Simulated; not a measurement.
**GdO2 (CdI2 type): from the first guess to the electronic structure**

Program: an electronic-structure code. Level of theory: DFT PBEsol, scalar-relativistic, plane waves, PAW. These are calculated values, not measurements.

## (1) The system as given

Symmetry: P-3m1, No. 164, trigonal system. Conventional cell: a = 3.311 Å, b = 3.311 Å, c = 5.341 Å, α = 90.00°, β = 90.00°, γ = 120.00°. Gd (site symmetry -3m) has 6 O at 2.34 Å as nearest neighbours. O (site symmetry 3m) is surrounded by 3 Gd at 2.34 Å.

Structure file:

```
CELL_PARAMETERS angstrom
3.31107 0.00000 0.00000
-1.65554 2.86747 0.00000
0.00000 0.00000 5.34145
ATOMIC_POSITIONS crystal
Gd 0.00000 0.00000 0.00000
O 0.33333 0.66667 0.25200
O 0.66667 0.33333 0.74800
```

The moments start at Gd 7.00 μB.

## (2) Full relaxation

input.yaml

```yaml
crystal:
  lattice:
    - [3.3110747262, 0.0, 0.0]
    - [-1.6555373631, 2.8674748267, 0.0]
    - [0.0, 0.0, 5.3414507375]
  atoms:
    - { symbol: Gd, position: [0.0, 0.0, 0.0], spin: 7.0 }
    - { symbol: O, position: [0.3333333333, 0.6666666667, 0.252] }
    - { symbol: O, position: [0.6666666667, 0.3333333333, 0.748] }
basis:
  ecutwfc: 420
  ecutrho_ratio: 4
kpoints:
  mp_grid: { grid: [10, 10, 6] }
hamiltonian:
  xc: pbesol
scf:
  occupations: { method: gaussian, width: 0.05 }
output:
  forces: true
  stress: true
  eigenvalues: true
  populations: true
magnetization:
  spin_polarized: true
relax:
  f_tol: 0.01
  max_steps: 60
  cell: { stress_tol: 0.04 }
```

**Question.** How long does this run take on 4 threads of an Arm CPU, shared host, and how much memory does it need?

About 1.7 min, with a peak of 0.48 GiB.
